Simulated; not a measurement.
# Mercury, simple cubic under revPBE: ground state and equation of state

The plan for mercury in the simple cubic structure: relax it, solve it on a dense k-mesh, then scale the cell to 7 volumes from 88 to 112 % of the relaxed one and try a fit of the equation of state. Spin polarisation is left out. The k-meshes are 11×11×11 for the relaxation; 11×11×11 for the dense run; 7×7×7 for the volumes.

Computed with an electronic-structure code (DFT revPBE, plane waves (420 eV) with PAW, scalar-relativistic; PBE-made PAW files, unless a step says otherwise).

## (1) The structure to begin with

Symmetry: Pm-3m, No. 221, cubic system. Conventional cell: a = 2.921 Å, b = 2.921 Å, c = 2.921 Å, α = 90.00°, β = 90.00°, γ = 90.00°. Hg (site symmetry m-3m) has 6 Hg at 2.92 Å as nearest neighbours.

Structure file:

```cif
data_structure
_symmetry_space_group_name_H-M 'P 1'
_symmetry_Int_Tables_number 1
_cell_length_a 2.9208
_cell_length_b 2.9208
_cell_length_c 2.9208
_cell_angle_alpha 90.000
_cell_angle_beta 90.000
_cell_angle_gamma 90.000
_cell_volume 24.92
loop_
_atom_site_label
_atom_site_type_symbol
_atom_site_fract_x
_atom_site_fract_y
_atom_site_fract_z
_atom_site_occupancy
Hg1 Hg 0.00000 0.00000 0.00000 1
```

## (2) Relaxing cell and atoms

The input, input.yaml:

```yaml
crystal:
  lattice:
    - [2.9208326038, 0.0, 0.0]
    - [0.0, 2.9208326038, 0.0]
    - [0.0, 0.0, 2.9208326038]
  atoms:
    - { symbol: Hg, position: [0.0, 0.0, 0.0] }
hamiltonian:
  xc: revpbe
  pseudopotentials:
    kind: paw
    paw:
      Hg: "pseudopotentials/Hg.paw"
basis:
  ecutwfc: 420
  fft_grid_basis: typed
kpoints:
  mp_grid: { grid: [11, 11, 11], shift: [0, 0, 0] }
magnetization:
  spin_polarized: false
scf:
  occupations: { method: fermi_dirac, width: 0.1 }
relax:
  max_steps: 60
  f_tol: 0.01
  cell: {}
```

Output:

```text
Warning: RAYON_NUM_THREADS=2 ignored (pool sized by the plan → 2); use --threads N
Engine: dft, aarch64-unknown-linux-gnu
Pseudopotentials: kind: paw
Pseudopotential: Hg, paw, valence charge 20, recommended cutoff 420 eV (normal), <dir>
Functional definition: revPBE
  parameter kappa = 1.245
  parameter beta = 0.06672455060314922
  exchange = pbe_x(kappa = kappa, mu = beta*pi^2/3)
  correlation = pbe_c(beta = beta)
Crystal: 1 atoms, lattice volume = 24.918 Å³
Basis set: ecut = 420 eV, 461 PW (Γ), exchange–correlation on 40×40×40 points (8 copies of the dense FFT grid, shifted against one another)
Bands: 14, of which v1, the nominal top of the filled ones, is band 10 counted from 1 (9 counted from 0)
Symmetry: 48 space group operations
Space group: Pm-3m (ITA 221), of the structure as read, at distance tolerance 2.9e-5 Å
k-points: 56 of 1331
Non-local potential: Hg, projectors of the file, l = 0: 3, l = 1: 2, l = 2: 2, l = 3: 1
PAW form: soft (Blöchl's): semilocal exchange-correlation on the pseudo side does not see the compensation charge
PAW frozen core: Hg, regenerated for the run's functional, and the local potential with it (the file was generated under x = pbe(κ = 0.804, μ = 0.2195149727645171), c = pbe(β = 0.06672455060314922))
PAW one-centre angular grid: Hg, 590 points (default); XC on 64 Gauss nodes
Initial density: superposition of atomic densities (neutral atoms: chi_scale 0, normalization atom), corrected by the library's trained network
Initial wavefunctions: pseudopotential atomic-orbital guess
Functional: x = revpbe(κ = 1.245, μ = 0.2195149727645171), c = pbe(β = 0.06672455060314922)
SCF iter   1: F=—  HF=-13823.746503 eV  |F-HF|=—  |Δ(HF+E_count)|=         —  Δρ=2.77e-3  dr2=2.22e-3  ethr=1.77e-3  ⟨swp⟩=5.2  Hψ=4010  notcnv=0
preconditioner: auto → none  [metal: Δε(μ)=0.149 eV  Ē_g=15.264 eV  σ=0.100 eV  W_gap=0.33  n_scr=6 (ndim 8)  ℏωp=25.8 eV  f_vac=0.022  D(μ)=0.26/eV (n_scr^D=0)  sad-step TF]
SCF iter   2: F=—  HF=-13823.746442 eV  |F-HF|=—  |Δ(HF+E_count)|=   6.05e-5  Δρ=1.17e-3  dr2=4.58e-4  ethr=1.11e-5  ⟨swp⟩=2.4  Hψ=1551  notcnv=0
SCF iter   3: F=—  HF=-13823.746367 eV  |F-HF|=—  |Δ(HF+E_count)|=   7.54e-5  Δρ=2.75e-4  dr2=1.20e-5  ethr=2.29e-6  ⟨swp⟩=2.0  Hψ=1115  notcnv=0
SCF iter   4: F=—  HF=-13823.746351 eV  |F-HF|=—  |Δ(HF+E_count)|=   1.59e-5  Δρ=4.67e-5  dr2=3.64e-7  ethr=6.02e-8  ⟨swp⟩=2.0  Hψ=1240  notcnv=0
iter 5 did not close the SCF: its close was put off for the readings that it lacked (scf_convergence_deferred on its scf_iter line)
SCF iter   5: F=-13823.746351 eV  HF=-13823.746351 eV  |F-HF|=8.55e-10  |Δ(HF+E_count)|=   4.30e-7  Δρ=4.29e-6  dr2=3.73e-9  ethr=1.82e-9  ⟨swp⟩=2.1  Hψ=1150  notcnv=0
SCF iter   6: F=-13823.746351 eV  HF=-13823.746351 eV  |F-HF|=4.73e-11  |Δ(HF+E_count)|=   1.06e-9  Δρ=4.37e-7  dr2=4.24e-11  ethr=1.86e-11  ⟨swp⟩=1.4  Hψ=2246  notcnv=0
SCF 1 converged in 6 iterations: F = -13823.746351 eV  dr2 = 4.24e-11
relax step   1: F+E_penalty+E_count = -13823.74635135 eV  Δ(F+E_penalty+E_count) = +0.000e0 eV  max|allowed force component| = 0.000e0 eV/Å  Δτ_max = 0.0000 Å  P = +7.731 GPa  Ω = 24.918 Å³  (6 SCF iters, dr2 threshold 1.00e-7 eV, accepted)
Crystal: 1 atoms, lattice volume = 28.743 Å³
Basis set: ecut = 420 eV, 587 PW (Γ), exchange–correlation on 40×40×40 points (8 copies of the dense FFT grid, shifted against one another)
Initial density: handed on by an earlier stage of this run
Initial wavefunctions: those handed on with the density
iter 1 solved again at ethr=6.41e-5 eV; its pass at ethr=3.10e-3 eV (dr2=1.28e-2 eV) is discarded
SCF iter   1: F=—  HF=-13823.855039 eV  |F-HF|=—  |Δ(HF+E_count)|=         —  Δρ=5.97e-3  dr2=1.42e-2  ethr=6.41e-5  ⟨swp⟩=1.0  Hψ=5437  notcnv=0
preconditioner: auto → none  [metal: Δε(μ)=0.181 eV  Ē_g=14.289 eV  σ=0.100 eV  W_gap=0.38  n_scr=6 (ndim 8)  ℏωp=24.0 eV  f_vac=0.058  D(μ)=0.35/eV (n_scr^D=0)]
SCF iter   2: F=—  HF=-13823.851632 eV  |F-HF|=—  |Δ(HF+E_count)|=   3.41e-3  Δρ=2.39e-3  dr2=7.83e-4  ethr=6.41e-5  ⟨swp⟩=2.0  Hψ=1114  notcnv=0
SCF iter   3: F=—  HF=-13823.851544 eV  |F-HF|=—  |Δ(HF+E_count)|=   8.83e-5  Δρ=9.05e-4  dr2=1.62e-4  ethr=3.92e-6  ⟨swp⟩=2.0  Hψ=1258  notcnv=0
SCF iter   4: F=—  HF=-13823.851592 eV  |F-HF|=—  |Δ(HF+E_count)|=   4.87e-5  Δρ=3.32e-4  dr2=2.20e-5  ethr=8.12e-7  ⟨swp⟩=2.0  Hψ=909  notcnv=0
SCF iter   5: F=—  HF=-13823.851571 eV  |F-HF|=—  |Δ(HF+E_count)|=   2.11e-5  Δρ=6.11e-5  dr2=6.46e-7  ethr=1.10e-7  ⟨swp⟩=2.2  Hψ=1079  notcnv=0
SCF iter   6: F=-13823.851572 eV  HF=-13823.851572 eV  |F-HF|=1.84e-9  |Δ(HF+E_count)|=   3.46e-7  Δρ=5.41e-6  dr2=5.67e-9  ethr=5.00e-10  ⟨swp⟩=4.4  Hψ=2497  notcnv=0
SCF 2 converged in 6 iterations: F = -13823.851572 eV  dr2 = 5.67e-9
relax step   2: F+E_penalty+E_count = -13823.85157171 eV  Δ(F+E_penalty+E_count) = -1.052e-1 eV  max|allowed force component| = 0.000e0 eV/Å  Δτ_max = 0.0000 Å  P = +2.238 GPa  Ω = 28.743 Å³  energy of the carried Pulay correction = -1.095e-3 eV  (6 SCF iters, dr2 threshold 1.00e-7 eV, accepted)
Crystal: 1 atoms, lattice volume = 30.656 Å³
Basis set: ecut = 420 eV, 619 PW (Γ), exchange–correlation on 40×40×40 points (8 copies of the dense FFT grid, shifted against one another)
iter 1 solved again at ethr=1.37e-5 eV; its pass at ethr=3.10e-3 eV (dr2=2.73e-3 eV) is discarded
SCF iter   1: F=—  HF=-13823.871457 eV  |F-HF|=—  |Δ(HF+E_count)|=         —  Δρ=2.56e-3  dr2=2.91e-3  ethr=1.37e-5  ⟨swp⟩=1.0  Hψ=5514  notcnv=0
preconditioner: auto → none  [metal: Δε(μ)=0.170 eV  Ē_g=13.844 eV  σ=0.100 eV  W_gap=0.40  n_scr=6 (ndim 8)  ℏωp=23.2 eV  f_vac=0.077  D(μ)=0.34/eV (n_scr^D=0)]
SCF iter   2: F=—  HF=-13823.870845 eV  |F-HF|=—  |Δ(HF+E_count)|=   6.11e-4  Δρ=1.07e-3  dr2=1.74e-4  ethr=1.37e-5  ⟨swp⟩=2.0  Hψ=1116  notcnv=0
SCF iter   3: F=—  HF=-13823.870830 eV  |F-HF|=—  |Δ(HF+E_count)|=   1.52e-5  Δρ=4.07e-4  dr2=4.17e-5  ethr=8.72e-7  ⟨swp⟩=2.0  Hψ=1271  notcnv=0
SCF iter   4: F=—  HF=-13823.870868 eV  |F-HF|=—  |Δ(HF+E_count)|=   3.78e-5  Δρ=9.56e-5  dr2=2.07e-6  ethr=2.08e-7  ⟨swp⟩=2.8  Hψ=1118  notcnv=0
SCF iter   5: F=-13823.870870 eV  HF=-13823.870870 eV  |F-HF|=2.16e-8  |Δ(HF+E_count)|=   1.67e-6  Δρ=9.75e-6  dr2=2.20e-8  ethr=5.00e-10  ⟨swp⟩=3.0  Hψ=2858  notcnv=0
SCF 3 converged in 5 iterations: F = -13823.870870 eV  dr2 = 2.20e-8
relax step   3: F+E_penalty+E_count = -13823.87086975 eV  Δ(F+E_penalty+E_count) = -1.930e-2 eV  max|allowed force component| = 0.000e0 eV/Å  Δτ_max = 0.0000 Å  P = +1.159 GPa  Ω = 30.656 Å³  energy of the carried Pulay correction = -1.586e-3 eV  (5 SCF iters, dr2 threshold 1.00e-7 eV, accepted)
[... from here on, the SCF cycles and remarks between the steps are left out ...]
relax step   4: F+E_penalty+E_count = -13823.88038492 eV  Δ(F+E_penalty+E_count) = -9.515e-3 eV  max|allowed force component| = 0.000e0 eV/Å  Δτ_max = 0.0000 Å  P = +0.282 GPa  Ω = 33.014 Å³  energy of the carried Pulay correction = -2.148e-3 eV  (5 SCF iters, dr2 threshold 1.00e-7 eV, accepted)
relax step   5: F+E_penalty+E_count = -13823.88105245 eV  Δ(F+E_penalty+E_count) = -6.675e-4 eV  max|allowed force component| = 0.000e0 eV/Å  Δτ_max = 0.0000 Å  P = +0.046 GPa  Ω = 33.854 Å³  energy of the carried Pulay correction = -2.338e-3 eV  (4 SCF iters, dr2 threshold 1.00e-7 eV, accepted)
relax step   6: F+E_penalty+E_count = -13823.88103989 eV  Δ(F+E_penalty+E_count) = +1.257e-5 eV  max|allowed force component| = 0.000e0 eV/Å  Δτ_max = 0.0000 Å  P = +0.000 GPa  Ω = 34.021 Å³  energy of the carried Pulay correction = -2.375e-3 eV  (6 SCF iters, accepted)
relax step   7: F+E_penalty+E_count = -13823.88880465 eV  Δ(F+E_penalty+E_count) = -7.765e-3 eV  max|allowed force component| = 0.000e0 eV/Å  Δτ_max = 0.0000 Å  P = +0.569 GPa  Ω = 34.021 Å³  stress off target by 5.69e-1 GPa  SCF on the basis re-selected at this cell (its energy is not comparable with the rows above)  (9 SCF iters)
relax step   8: F+E_penalty+E_count = -13823.89609945 eV  Δ(F+E_penalty+E_count) = -7.295e-3 eV  max|allowed force component| = 0.000e0 eV/Å  Δτ_max = 0.0000 Å  P = +0.597 GPa  Ω = 36.167 Å³  energy of the carried Pulay correction = -4.598e-4 eV  (5 SCF iters, dr2 threshold 1.00e-7 eV, accepted)
relax step   9: F+E_penalty+E_count = -13823.91123051 eV  Δ(F+E_penalty+E_count) = -1.513e-2 eV  max|allowed force component| = 0.000e0 eV/Å  Δτ_max = 0.0000 Å  P = +0.604 GPa  Ω = 41.043 Å³  energy of the carried Pulay correction = -1.429e-3 eV  (6 SCF iters, dr2 threshold 1.00e-7 eV, accepted)
relax step  10: F+E_penalty+E_count = -13823.92847071 eV  Δ(F+E_penalty+E_count) = -1.724e-2 eV  max|allowed force component| = 0.000e0 eV/Å  Δτ_max = 0.0000 Å  P = +0.333 GPa  Ω = 46.338 Å³  energy of the carried Pulay correction = -2.376e-3 eV  (5 SCF iters, dr2 threshold 1.00e-7 eV, accepted)
relax step  11: F+E_penalty+E_count = -13823.91717644 eV  Δ(F+E_penalty+E_count) = +1.129e-2 eV  max|allowed force component| = 0.000e0 eV/Å  Δτ_max = 0.0000 Å  P = -1.144 GPa  Ω = 52.071 Å³  energy of the carried Pulay correction = -3.296e-3 eV  (5 SCF iters, dr2 threshold 1.00e-7 eV, rejected (line search))
relax step  12: F+E_penalty+E_count = -13823.93007797 eV  Δ(F+E_penalty+E_count) = -1.607e-3 eV  max|allowed force component| = 0.000e0 eV/Å  Δτ_max = 0.0000 Å  P = +0.147 GPa  Ω = 47.517 Å³  energy of the carried Pulay correction = -2.574e-3 eV  (7 SCF iters, accepted)
relax step  13: F+E_penalty+E_count = -13823.93026522 eV  Δ(F+E_penalty+E_count) = -1.873e-4 eV  max|allowed force component| = 0.000e0 eV/Å  Δτ_max = 0.0000 Å  P = -0.029 GPa  Ω = 48.364 Å³  energy of the carried Pulay correction = -2.713e-3 eV  (4 SCF iters, dr2 threshold 5.37e-8 eV, accepted)
relax step  14: F+E_penalty+E_count = -13823.94448278 eV  Δ(F+E_penalty+E_count) = -1.422e-2 eV  max|allowed force component| = 0.000e0 eV/Å  Δτ_max = 0.0000 Å  P = +0.694 GPa  Ω = 48.364 Å³  stress off target by 6.94e-1 GPa  SCF on the basis re-selected at this cell (its energy is not comparable with the rows above)  (8 SCF iters)
relax step  15: F+E_penalty+E_count = -13823.96134626 eV  Δ(F+E_penalty+E_count) = -1.686e-2 eV  max|allowed force component| = 0.000e0 eV/Å  Δτ_max = 0.0000 Å  P = +0.557 GPa  Ω = 52.858 Å³  energy of the carried Pulay correction = -6.779e-4 eV  (5 SCF iters, dr2 threshold 1.00e-7 eV, accepted)
relax step  16: F+E_penalty+E_count = -13823.97890401 eV  Δ(F+E_penalty+E_count) = -1.756e-2 eV  max|allowed force component| = 0.000e0 eV/Å  Δτ_max = 0.0000 Å  P = +0.379 GPa  Ω = 59.106 Å³  energy of the carried Pulay correction = -1.475e-3 eV  (4 SCF iters, dr2 threshold 1.00e-7 eV, accepted)
relax step  17: F+E_penalty+E_count = -13823.98770009 eV  Δ(F+E_penalty+E_count) = -8.796e-3 eV  max|allowed force component| = 0.000e0 eV/Å  Δτ_max = 0.0000 Å  P = +0.025 GPa  Ω = 65.828 Å³  energy of the carried Pulay correction = -2.189e-3 eV  (4 SCF iters, dr2 threshold 1.00e-7 eV, accepted)
relax step  18: F+E_penalty+E_count = -13823.98766132 eV  Δ(F+E_penalty+E_count) = +3.877e-5 eV  max|allowed force component| = 0.000e0 eV/Å  Δτ_max = 0.0000 Å  P = -0.018 GPa  Ω = 66.362 Å³  energy of the carried Pulay correction = -2.241e-3 eV  (6 SCF iters, accepted)
relax step  19: F+E_penalty+E_count = -13823.99521225 eV  Δ(F+E_penalty+E_count) = -7.551e-3 eV  max|allowed force component| = 0.000e0 eV/Å  Δτ_max = 0.0000 Å  P = +0.287 GPa  Ω = 66.362 Å³  stress off target by 2.87e-1 GPa  SCF on the basis re-selected at this cell (its energy is not comparable with the rows above)  (9 SCF iters)
relax step  20: F+E_penalty+E_count = -13823.99953012 eV  Δ(F+E_penalty+E_count) = -4.318e-3 eV  max|allowed force component| = 0.000e0 eV/Å  Δτ_max = 0.0000 Å  P = +0.260 GPa  Ω = 69.064 Å³  energy of the carried Pulay correction = -2.868e-4 eV  (4 SCF iters, dr2 threshold 1.00e-7 eV, accepted)
relax step  21: F+E_penalty+E_count = -13824.00955721 eV  Δ(F+E_penalty+E_count) = -1.003e-2 eV  max|allowed force component| = 0.000e0 eV/Å  Δτ_max = 0.0000 Å  P = +0.202 GPa  Ω = 76.507 Å³  energy of the carried Pulay correction = -9.884e-4 eV  (4 SCF iters, dr2 threshold 1.00e-7 eV, accepted)
relax step  22: F+E_penalty+E_count = -13824.01664264 eV  Δ(F+E_penalty+E_count) = -7.085e-3 eV  max|allowed force component| = 0.000e0 eV/Å  Δτ_max = 0.0000 Å  P = +0.093 GPa  Ω = 84.466 Å³  energy of the carried Pulay correction = -1.623e-3 eV  (4 SCF iters, dr2 threshold 1.00e-7 eV, accepted)
relax step  23: F+E_penalty+E_count = -13824.01714251 eV  Δ(F+E_penalty+E_count) = -4.999e-4 eV  max|allowed force component| = 0.000e0 eV/Å  Δτ_max = 0.0000 Å  P = -0.053 GPa  Ω = 89.629 Å³  energy of the carried Pulay correction = -1.983e-3 eV  (5 SCF iters, dr2 threshold 2.16e-8 eV, accepted)
relax step  24: F+E_penalty+E_count = -13824.01746608 eV  Δ(F+E_penalty+E_count) = -3.236e-4 eV  max|allowed force component| = 0.000e0 eV/Å  Δτ_max = 0.0000 Å  P = -0.011 GPa  Ω = 88.398 Å³  energy of the carried Pulay correction = -1.901e-3 eV  (4 SCF iters, dr2 threshold 7.01e-9 eV, accepted)
relax step  25: F+E_penalty+E_count = -13824.02189283 eV  Δ(F+E_penalty+E_count) = -4.427e-3 eV  max|allowed force component| = 0.000e0 eV/Å  Δτ_max = 0.0000 Å  P = +0.126 GPa  Ω = 88.398 Å³  stress off target by 1.26e-1 GPa  SCF on the basis re-selected at this cell (its energy is not comparable with the rows above)  (10 SCF iters)
relax step  26: F+E_penalty+E_count = -13824.02407884 eV  Δ(F+E_penalty+E_count) = -2.186e-3 eV  max|allowed force component| = 0.000e0 eV/Å  Δτ_max = 0.0000 Å  P = +0.114 GPa  Ω = 91.671 Å³  energy of the carried Pulay correction = -2.654e-4 eV  (4 SCF iters, dr2 threshold 3.98e-8 eV, accepted)
relax step  27: F+E_penalty+E_count = -13824.02907171 eV  Δ(F+E_penalty+E_count) = -4.993e-3 eV  max|allowed force component| = 0.000e0 eV/Å  Δτ_max = 0.0000 Å  P = +0.087 GPa  Ω = 100.633 Å³  energy of the carried Pulay correction = -9.174e-4 eV  (5 SCF iters, dr2 threshold 3.27e-8 eV, accepted)
relax step  28: F+E_penalty+E_count = -13824.03235441 eV  Δ(F+E_penalty+E_count) = -3.283e-3 eV  max|allowed force component| = 0.000e0 eV/Å  Δτ_max = 0.0000 Å  P = +0.035 GPa  Ω = 110.161 Å³  energy of the carried Pulay correction = -1.512e-3 eV  (4 SCF iters, dr2 threshold 1.91e-8 eV, accepted)
relax step  29: F+E_penalty+E_count = -13824.03168277 eV  Δ(F+E_penalty+E_count) = +6.716e-4 eV  max|allowed force component| = 0.000e0 eV/Å  Δτ_max = 0.0000 Å  P = -0.057 GPa  Ω = 117.409 Å³  energy of the carried Pulay correction = -1.910e-3 eV  (6 SCF iters, rejected (line search))
relax step  30: F+E_penalty+E_count = -13824.03256564 eV  Δ(F+E_penalty+E_count) = -2.112e-4 eV  max|allowed force component| = 0.000e0 eV/Å  Δτ_max = 0.0000 Å  P = +0.008 GPa  Ω = 112.796 Å³  energy of the carried Pulay correction = -1.662e-3 eV  (6 SCF iters, accepted)
relax step  31: F+E_penalty+E_count = -13824.03457903 eV  Δ(F+E_penalty+E_count) = -2.013e-3 eV  max|allowed force component| = 0.000e0 eV/Å  Δτ_max = 0.0000 Å  P = +0.050 GPa  Ω = 112.796 Å³  stress off target by 5.01e-2 GPa  SCF on the basis re-selected at this cell (its energy is not comparable with the rows above)  (9 SCF iters)
relax step  32: F+E_penalty+E_count = -13824.03572033 eV  Δ(F+E_penalty+E_count) = -1.141e-3 eV  max|allowed force component| = 0.000e0 eV/Å  Δτ_max = 0.0000 Å  P = +0.043 GPa  Ω = 117.856 Å³  energy of the carried Pulay correction = -3.202e-4 eV  (4 SCF iters, dr2 threshold 6.28e-9 eV, accepted)
iter 1 solved again at ethr=1.17e-7 eV; its pass at ethr=3.10e-3 eV (dr2=2.34e-5 eV) is discarded
SCF iter   1: F=—  HF=-13824.030890 eV  |F-HF|=—  |Δ(HF+E_count)|=         —  Δρ=2.00e-4  dr2=1.96e-5  ethr=1.17e-7  ⟨swp⟩=3.4  Hψ=6144  notcnv=0
preconditioner: auto → Resta (q_TF=auto, 2.030 Å⁻¹)  ε∞=2.6  [insulator: Δε(μ)=3.895 eV  Ē_g=9.449 eV  σ=0.100 eV  W_gap=1.00  n_scr=18 (ndim 8)  ℏωp=11.8 eV  f_vac=0.610  D(μ)=0.00/eV (n_scr^D=0)  ε∞_Penn≈2.6  vacuum switching on, ρ_ref=6.5e-3 e/Å³]
SCF iter   2: F=—  HF=-13824.033257 eV  |F-HF|=—  |Δ(HF+E_count)|=   2.37e-3  Δρ=9.31e-5  dr2=1.72e-6  ethr=9.78e-8  ⟨swp⟩=2.9  Hψ=1389  notcnv=0
SCF iter   3: F=—  HF=-13824.034695 eV  |F-HF|=—  |Δ(HF+E_count)|=   1.44e-3  Δρ=5.76e-5  dr2=1.31e-6  ethr=8.62e-9  ⟨swp⟩=3.1  Hψ=1404  notcnv=0
SCF iter   4: F=—  HF=-13824.035818 eV  |F-HF|=—  |Δ(HF+E_count)|=   1.12e-3  Δρ=2.41e-5  dr2=8.89e-7  ethr=6.54e-9  ⟨swp⟩=3.2  Hψ=1412  notcnv=0
SCF iter   5: F=—  HF=-13824.036011 eV  |F-HF|=—  |Δ(HF+E_count)|=   1.93e-4  Δρ=5.02e-6  dr2=8.99e-8  ethr=4.44e-9  ⟨swp⟩=2.4  Hψ=1366  notcnv=0
SCF iter   6: F=—  HF=-13824.036012 eV  |F-HF|=—  |Δ(HF+E_count)|=   1.27e-6  Δρ=1.95e-6  dr2=1.36e-8  ethr=4.49e-10  ⟨swp⟩=2.0  Hψ=1003  notcnv=0
SCF iter   7: F=—  HF=-13824.036012 eV  |F-HF|=—  |Δ(HF+E_count)|=   7.30e-8  Δρ=1.78e-7  dr2=8.41e-11  ethr=6.79e-11  ⟨swp⟩=2.0  Hψ=1120  notcnv=0
SCF iter   8: F=-13824.036012 eV  HF=-13824.036012 eV  |F-HF|=3.64e-11  |Δ(HF+E_count)|=   8.02e-9  Δρ=4.41e-8  dr2=5.47e-12  ethr=1.00e-12  ⟨swp⟩=4.5  Hψ=3539  notcnv=0
SCF 33 converged in 8 iterations: F = -13824.036012 eV  dr2 = 5.47e-12
relax step  33: F+E_penalty+E_count = -13824.03601244 eV  Δ(F+E_penalty+E_count) = -2.921e-4 eV  max|allowed force component| = 0.000e0 eV/Å  Δτ_max = 0.0000 Å  P = +0.041 GPa  Ω = 117.856 Å³  stress off target by 4.06e-2 GPa  SCF on the basis re-selected at this cell (its energy is not comparable with the rows above)  (8 SCF iters)
basis re-selected at this cell: Δ(F+E_penalty+E_count) = -2.921e-4 eV, ΔP = -0.002 GPa vs the last step (what re-selecting the basis moved, of the pressure what is left beyond the Pulay correction that the steps carried, after the strain that the cell walked since its last selection, with what the two solves' SCF thresholds leave and, on support functions, any second-order correction that the steps lacked; it is no measure of the basis error at this ecutwfc). This SCF's stress stands 4.06e-2 GPa from its target on what of the cell is left free (relax.cell.stress_tol is 5.00e-2 GPa) and its largest allowed force component is 0.00e0 eV/Å (relax.f_tol is 1.00e-2 eV/Å): within both
SCF converged after 8 iterations
Free energy (F): -13824.036012 eV
Harris-Foulkes:  -13824.036012 eV  (|F-HF|=3.64e-11)
Internal energy: -13824.036012 eV  (E = F + TS)
E sigma→0 (E₀):  -13824.036012 eV
Fermi energy:    -0.432557 eV
--- Per-component energies (eV) ---
  E_band       = -670.004366
  E_kinetic    = 605.872974
  E_local      = -4675.929050  (includes V_loc(G=0)·N_el)
  E_nonlocal   = 72.555095
  E_hartree    = 2017.441864
  E_xc         = -220.366271
  E_vxc        = -261.157450  (∫ρ·V_xc dr)
  E_paw        = -9956.952430  (= ΣΔE_a)
  E_vpaw       = -446.230474  (= ΣTr[D̂ρ^β])
  E_aug_tail   = 0.000939  (compensation charges beyond the density's cutoff)
  E_ewald      = -1666.617316
  E_core_change = -0.041818  (= ΣΔE_core)
  E_smearing   = -0.000000  (= −TS)
  E_closure    = 0.000000  (closes the sum)
  Σ components = -13824.036012   (vs F -13824.036012, Δ=0.00e0)
--- Forces (eV/Å), atoms counted from 1 ---
  atom   1  Hg    -0.00000000    -0.00000000     0.00000000
  max |Σ_I F_I| component: 9.12e-33 eV/Å
--- Stress (GPa, compression-positive) ---
        0.040632       0.000000       0.000000
        0.000000       0.040632      -0.000000
        0.000000      -0.000000       0.040632
  P = ⅓ Tr σ = 0.0406 GPa (0.406 kbar)
--- Relaxed structure (27 steps of the walk, 25 accepted, 6 SCFs on fresh bases) ---
  F+E_penalty+E_count = -13824.03601244 eV   max|allowed force component| = 0.000e0 eV/Å   (the final SCF, on the basis selected at the relaxed cell)
  cell:  # Å, volume = 117.8562 Å³
    - [4.902874515011627, -2.070374690216279e-33, -2.567906592516314e-34]
    - [-2.5839560087195403e-33, 4.902874515011627, -1.6049416203226963e-33]
    - [1.3481509610710648e-33, -1.348150961071065e-33, 4.902874515011627]
  atoms:
    - { symbol: Hg, position: [0.0, 0.0, 0.0] }
```

Wall time 29 s (2 threads of Arm Neoverse V2, shared host); peak memory 0.4 GiB.

Step by step:

```tsv
step	energy change (meV/atom)	largest force (eV/Å)	pressure (GPa)	volume (Å³/atom)	accepted
1	0.00	0.0000	7.73	24.918	yes
3	-124.52	0.0000	1.16	30.656	yes
5	-134.70	0.0000	0.05	33.854	yes
7	-142.45	0.0000	0.57	34.021	yes
9	-164.88	0.0000	0.60	41.043	yes
11	-170.83	0.0000	-1.14	52.071	no
13	-183.91	0.0000	-0.03	48.364	yes
15	-214.99	0.0000	0.56	52.858	yes
17	-241.35	0.0000	0.03	65.828	yes
19	-248.86	0.0000	0.29	66.362	yes
21	-263.21	0.0000	0.20	76.507	yes
23	-270.79	0.0000	-0.05	89.629	yes
25	-275.54	0.0000	0.13	88.398	yes
27	-282.72	0.0000	0.09	100.633	yes
29	-285.33	0.0000	-0.06	117.409	no
31	-288.23	0.0000	0.05	112.796	yes
33	-289.66	0.0000	0.04	117.856	yes
```

Steps that repeat a cell are solved on a basis chosen anew, so their changes of energy are no gain of the relaxation.

The cell of the run, before and after:

|  | before | after | change |
| --- | --- | --- | --- |
| a (Å) | 2.921 | 4.903 | +67.9 % |
| b (Å) | 2.921 | 4.903 | +67.9 % |
| c (Å) | 2.921 | 4.903 | +67.9 % |
| volume (Å³/atom) | 24.918 | 117.856 | +373.0 % |
| shortest distance (Å) | 2.921 | 4.903 | +67.9 % |
| space group (spins left aside) | Pm-3m | Pm-3m | same |

(Continued in part 2 of 2.)
